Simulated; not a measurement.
# Cu started in the widest void in zincblende BN, 65 atoms, charge +1

How high is the barrier for this jump? The start is relaxed, a band joins it to the far end, and PBEsol and HSE06 are the levels used.

Method: density functional theory, PAW datasets, plane waves.

## (1) The starting cell

65 atoms (32 B, 32 N, 1 Cu); a = 7.212 Å, b = 7.212 Å, c = 7.212 Å, α = 90.00°, β = 90.00°, γ = 90.00°. All atoms were shaken off their sites by about 0.02 Å along each axis. Defect site 1: (0.375, 0.375, 0.375).

Steps to follow: (2) PBEsol relaxation at the single k point (¼, ¼, ¼), on 1 × NVIDIA GB200 with 8 threads of Arm Neoverse-V2; (3) HSE06 single point at the single k point (¼, ¼, ¼), on 1 × NVIDIA GB200 with 8 threads of Arm Neoverse-V2; (4) PBEsol band at the single k point (¼, ¼, ¼), on 1 × NVIDIA GB200 with 8 threads of Arm Neoverse-V2; (5) HSE06 single point at the single k point (¼, ¼, ¼), on 1 × NVIDIA GB200 with 8 threads of Arm Neoverse-V2.

## (2) Relaxing the atoms with PBEsol

in.yaml reads:

```yaml
crystal:
  lattice:
    - [7.211591, 0.000000, 0.000000]
    - [0.000000, 7.211591, 0.000000]
    - [0.000000, 0.000000, 7.211591]
  atoms:
    - { symbol: B, position: [0.000306, 0.004122, 0.995693] }
    - { symbol: B, position: [0.999901, 0.003100, 0.499165] }
    - { symbol: B, position: [0.004381, 0.495939, 0.999917] }
    - { symbol: B, position: [0.997012, 0.502190, 0.498847] }
    - { symbol: B, position: [0.497868, 0.000453, 0.997351] }
    - { symbol: B, position: [0.500169, 0.995459, 0.502297] }
    - { symbol: B, position: [0.502979, 0.498748, 0.003346] }
    - { symbol: B, position: [0.502205, 0.502583, 0.498187] }
    - { symbol: B, position: [0.254817, 0.250014, 0.995982] }
    - { symbol: B, position: [0.250006, 0.250614, 0.500674] }
    - { symbol: B, position: [0.254561, 0.751917, 0.003391] }
    - { symbol: B, position: [0.253590, 0.751154, 0.498868] }
    - { symbol: B, position: [0.747874, 0.253746, 0.000484] }
    - { symbol: B, position: [0.746960, 0.249508, 0.496405] }
    - { symbol: B, position: [0.749770, 0.747157, 0.001318] }
    - { symbol: B, position: [0.752891, 0.747819, 0.499508] }
    - { symbol: B, position: [0.246831, 0.006456, 0.249295] }
    - { symbol: B, position: [0.247510, 0.998475, 0.750879] }
    - { symbol: B, position: [0.247455, 0.499886, 0.248873] }
    - { symbol: B, position: [0.251617, 0.501802, 0.752455] }
    - { symbol: B, position: [0.750243, 0.001836, 0.256810] }
    - { symbol: B, position: [0.751962, 0.995443, 0.754396] }
    - { symbol: B, position: [0.749128, 0.495811, 0.252305] }
    - { symbol: B, position: [0.744433, 0.502505, 0.752106] }
    - { symbol: B, position: [0.999997, 0.245566, 0.248829] }
    - { symbol: B, position: [0.998717, 0.246515, 0.751436] }
    - { symbol: B, position: [0.002388, 0.747188, 0.249185] }
    - { symbol: B, position: [0.996919, 0.754781, 0.750562] }
    - { symbol: B, position: [0.504166, 0.251529, 0.247684] }
    - { symbol: B, position: [0.497722, 0.248386, 0.749318] }
    - { symbol: B, position: [0.495028, 0.750610, 0.253623] }
    - { symbol: B, position: [0.498305, 0.748888, 0.749655] }
    - { symbol: N, position: [0.127137, 0.127610, 0.126903] }
    - { symbol: N, position: [0.123284, 0.123210, 0.628052] }
    - { symbol: N, position: [0.129243, 0.622121, 0.124528] }
    - { symbol: N, position: [0.124549, 0.622922, 0.625373] }
    - { symbol: N, position: [0.627566, 0.127333, 0.127978] }
    - { symbol: N, position: [0.623215, 0.128324, 0.624795] }
    - { symbol: N, position: [0.622607, 0.624037, 0.122382] }
    - { symbol: N, position: [0.624168, 0.627556, 0.627989] }
    - { symbol: N, position: [0.376423, 0.378201, 0.126785] }
    - { symbol: N, position: [0.376607, 0.376938, 0.624264] }
    - { symbol: N, position: [0.374762, 0.873145, 0.126531] }
    - { symbol: N, position: [0.375176, 0.874743, 0.624177] }
    - { symbol: N, position: [0.870433, 0.376102, 0.123940] }
    - { symbol: N, position: [0.871277, 0.375569, 0.626512] }
    - { symbol: N, position: [0.870797, 0.875794, 0.121117] }
    - { symbol: N, position: [0.876192, 0.878013, 0.621090] }
    - { symbol: N, position: [0.374382, 0.128814, 0.377537] }
    - { symbol: N, position: [0.370598, 0.125723, 0.873825] }
    - { symbol: N, position: [0.376161, 0.627674, 0.375240] }
    - { symbol: N, position: [0.376435, 0.626675, 0.872859] }
    - { symbol: N, position: [0.878932, 0.122975, 0.375201] }
    - { symbol: N, position: [0.873232, 0.126280, 0.874524] }
    - { symbol: N, position: [0.880699, 0.626092, 0.373506] }
    - { symbol: N, position: [0.873995, 0.621991, 0.875918] }
    - { symbol: N, position: [0.126141, 0.371072, 0.373791] }
    - { symbol: N, position: [0.125833, 0.373004, 0.874291] }
    - { symbol: N, position: [0.122059, 0.876164, 0.377524] }
    - { symbol: N, position: [0.126421, 0.877919, 0.871596] }
    - { symbol: N, position: [0.621812, 0.373796, 0.381365] }
    - { symbol: N, position: [0.624037, 0.373506, 0.877375] }
    - { symbol: N, position: [0.626323, 0.870639, 0.375826] }
    - { symbol: N, position: [0.625183, 0.877834, 0.872099] }
    - { symbol: Cu, position: [0.373848, 0.374320, 0.375023] }
  symmetry: { detect: false }
kpoints:
  mp_grid: { grid: [1, 1, 1], shift: [0.25, 0.25, 0.25] }
hamiltonian:
  xc: pbesol
total_charge: 1
scf:
  occupations: { method: fermi_dirac, width: 0.01 }
relax:
  f_tol: 0.03
  max_steps: 80
  escape_saddle: false
  adjacent_minimum: "off"
output:
  forces: true
  eigenvalues: true
  populations: true
  charged_corrections: { epsilon: 7.1 }
```

Command:

```
$ dft run in.yaml --threads 8 --pin off --max-ram 118750MiB --runs-dir r --events-out ev --progress --plain --backend cuda --devices 0, --max-vram 170GiB
```

The log of this run was not kept. Its report gave:

```tsv
item	value
plane waves	7249
k points	1
bands	202
electrons	274
SCF iterations of the last step	6
free energy (eV)	-23672.5202
E at zero smearing (eV)	-23672.5202
Fermi energy (eV)	14.302
largest force (eV/Å)	0.028 on atom 61
monopole term (eV)	0.399
```

It took 15 s on 1 × NVIDIA GB200 with 8 threads of Arm Neoverse-V2, shared host; peak host memory 1.7 GiB.

Recorded steps of the relaxation, one in 2:

```tsv
accepted step	energy change (eV)	largest force component (eV/Å)	SCF cycles
1	0.000	7.982	8
3	-7.684	0.221	6
5	-7.692	0.194	7
7	-7.698	0.132	5
9	-7.707	0.332	5
11	-7.795	0.968	6
13	-7.996	0.778	7
15	-8.232	0.379	6
17	-8.252	0.123	9
19	-8.258	0.105	5
21	-8.264	0.049	5
23	-8.266	0.028	7
25	-8.266	0.025	6
```

Largest shifts, less the median shift:

```tsv
atom	shift (Å)	dx	dy	dz
Cu65	1.149	0.616	-0.714	0.657
B10	0.392	-0.280	-0.234	-0.144
N49	0.362	-0.213	-0.293	-0.007
N42	0.313	0.067	0.198	0.234
B29	0.293	0.158	0.117	-0.218
N61	0.282	0.219	0.036	-0.174
B8	0.270	-0.065	0.204	0.165
B17	0.162	-0.046	-0.137	-0.073
```

Distances from the placed atom Cu65:

```tsv
atom	before (Å)	after (Å)	own shift (Å)
N49	1.771	1.708	0.361
N42	1.798	1.741	0.313
N61	1.789	1.764	0.279
B10	1.554	1.838	0.397
B29	1.585	1.858	0.297
B8	1.582	1.900	0.277
N38	3.103	2.001	0.027
B6	3.023	2.131	0.100
```

Top filled level 12.059 eV, lowest empty level 16.545 eV: 4.49 eV apart at the single k point (¼, ¼, ¼).

## (3) HSE06 single point

in.yaml reads:

```yaml
crystal:
  lattice:
    - [7.211591, 0.000000, 0.000000]
    - [0.000000, 7.211591, 0.000000]
    - [0.000000, 0.000000, 7.211591]
  atoms:
    - { symbol: B, position: [0.997170, 0.000703, 0.996822] }
    - { symbol: B, position: [0.994171, 0.994214, 0.497596] }
    - { symbol: B, position: [0.000923, 0.501591, 0.998182] }
    - { symbol: B, position: [0.998167, 0.501727, 0.499174] }
    - { symbol: B, position: [0.497781, 0.000715, 0.997600] }
    - { symbol: B, position: [0.491126, 0.985294, 0.499893] }
    - { symbol: B, position: [0.500641, 0.507963, 0.997740] }
    - { symbol: B, position: [0.491509, 0.532331, 0.520082] }
    - { symbol: B, position: [0.247860, 0.250942, 0.997640] }
    - { symbol: B, position: [0.209584, 0.219687, 0.479797] }
    - { symbol: B, position: [0.248412, 0.751529, 0.000180] }
    - { symbol: B, position: [0.242987, 0.751047, 0.500051] }
    - { symbol: B, position: [0.755112, 0.252950, 0.996062] }
    - { symbol: B, position: [0.761506, 0.250929, 0.495227] }
    - { symbol: B, position: [0.749203, 0.753525, 0.998069] }
    - { symbol: B, position: [0.750942, 0.753339, 0.498613] }
    - { symbol: B, position: [0.238857, 0.989038, 0.238186] }
    - { symbol: B, position: [0.247584, 0.000150, 0.750980] }
    - { symbol: B, position: [0.249955, 0.500062, 0.249897] }
    - { symbol: B, position: [0.243013, 0.508228, 0.757098] }
    - { symbol: B, position: [0.748910, 0.999856, 0.248067] }
    - { symbol: B, position: [0.748946, 0.001452, 0.749462] }
    - { symbol: B, position: [0.757870, 0.509928, 0.242262] }
    - { symbol: B, position: [0.751949, 0.503443, 0.750544] }
    - { symbol: B, position: [0.996517, 0.249634, 0.242374] }
    - { symbol: B, position: [0.997425, 0.251875, 0.750813] }
    - { symbol: B, position: [0.997360, 0.748700, 0.248237] }
    - { symbol: B, position: [0.997642, 0.752052, 0.749205] }
    - { symbol: B, position: [0.524495, 0.269200, 0.216568] }
    - { symbol: B, position: [0.501646, 0.259171, 0.762863] }
    - { symbol: B, position: [0.498566, 0.752293, 0.247487] }
    - { symbol: B, position: [0.498216, 0.754534, 0.755241] }
    - { symbol: N, position: [0.121872, 0.125061, 0.120005] }
    - { symbol: N, position: [0.115976, 0.121717, 0.629033] }
    - { symbol: N, position: [0.125203, 0.625067, 0.125329] }
    - { symbol: N, position: [0.121287, 0.627001, 0.625123] }
    - { symbol: N, position: [0.627719, 0.124157, 0.118668] }
    - { symbol: N, position: [0.626075, 0.126312, 0.626252] }
    - { symbol: N, position: [0.625373, 0.630427, 0.123106] }
    - { symbol: N, position: [0.630224, 0.634913, 0.628348] }
    - { symbol: N, position: [0.376835, 0.379457, 0.120008] }
    - { symbol: N, position: [0.384264, 0.405845, 0.655711] }
    - { symbol: N, position: [0.373140, 0.874424, 0.121365] }
    - { symbol: N, position: [0.371433, 0.872034, 0.629406] }
    - { symbol: N, position: [0.878224, 0.378029, 0.119878] }
    - { symbol: N, position: [0.875457, 0.377309, 0.624256] }
    - { symbol: N, position: [0.873648, 0.876196, 0.123498] }
    - { symbol: N, position: [0.872496, 0.876506, 0.624374] }
    - { symbol: N, position: [0.343168, 0.089737, 0.375640] }
    - { symbol: N, position: [0.373879, 0.128162, 0.874662] }
    - { symbol: N, position: [0.372620, 0.630177, 0.376667] }
    - { symbol: N, position: [0.373265, 0.632013, 0.879433] }
    - { symbol: N, position: [0.876234, 0.122938, 0.371968] }
    - { symbol: N, position: [0.873980, 0.126829, 0.873019] }
    - { symbol: N, position: [0.875754, 0.628158, 0.373715] }
    - { symbol: N, position: [0.875335, 0.627925, 0.874709] }
    - { symbol: N, position: [0.119010, 0.373066, 0.371205] }
    - { symbol: N, position: [0.123188, 0.377074, 0.875372] }
    - { symbol: N, position: [0.117259, 0.869672, 0.372386] }
    - { symbol: N, position: [0.123122, 0.876304, 0.874827] }
    - { symbol: N, position: [0.650512, 0.380282, 0.356223] }
    - { symbol: N, position: [0.630057, 0.379878, 0.878942] }
    - { symbol: N, position: [0.622903, 0.875852, 0.373610] }
    - { symbol: N, position: [0.624091, 0.878841, 0.874779] }
    - { symbol: Cu, position: [0.457589, 0.276832, 0.465230] }
  symmetry: { detect: false }
kpoints:
  mp_grid: { grid: [1, 1, 1], shift: [0.25, 0.25, 0.25] }
hamiltonian:
  xc: hse06
total_charge: 1
scf:
  occupations: { method: fermi_dirac, width: 0.01 }
output:
  forces: true
  eigenvalues: true
  populations: true
  charged_corrections: { epsilon: 7.1 }
  eigenstates: { kpoints: [[0.25, 0.25, 0.25]], e_range: [-6.0, 6.0], localisation: true }
```

Command:

```
$ dft run in.yaml --threads 8 --pin off --max-ram 118750MiB --runs-dir r --events-out ev --progress --plain --backend cuda --devices 0, --max-vram 170GiB
```

From the report of the run (the log itself wasn't saved):

```tsv
item	value
plane waves	7249
k points	1
bands	202
electrons	274
SCF iterations	17
outer exchange loops	2
free energy (eV)	-23983.1276
E at zero smearing (eV)	-23983.1276
Fermi energy (eV)	14.250
largest force (eV/Å)	0.225 on atom 65
monopole term (eV)	0.399
```

Wall time 5.4 s (1 × NVIDIA GB200 with 8 threads of Arm Neoverse-V2, shared host); peak host memory 2.2 GiB.

Top filled level 11.210 eV, lowest empty level 17.289 eV: 6.08 eV apart at the single k point (¼, ¼, ¼).

The states next to the gap (eigenstates.tsv), from the top filled level:

```tsv
level (eV)	spin	filling	atoms sharing it	main element	its share	largest atom
-0.22	both	2.00	10.5	N	0.63	N42 (0.19)
0.00	both	2.00	12.4	N	0.68	N49 (0.21)
6.08	both	0.00	16.5	B	0.54	B29 (0.19)
6.20	both	0.00	16.9	B	0.58	B10 (0.19)
6.52	both	0.00	32.8	B	0.58	B8 (0.12)
```


(Part 1 of 2 ends here.)
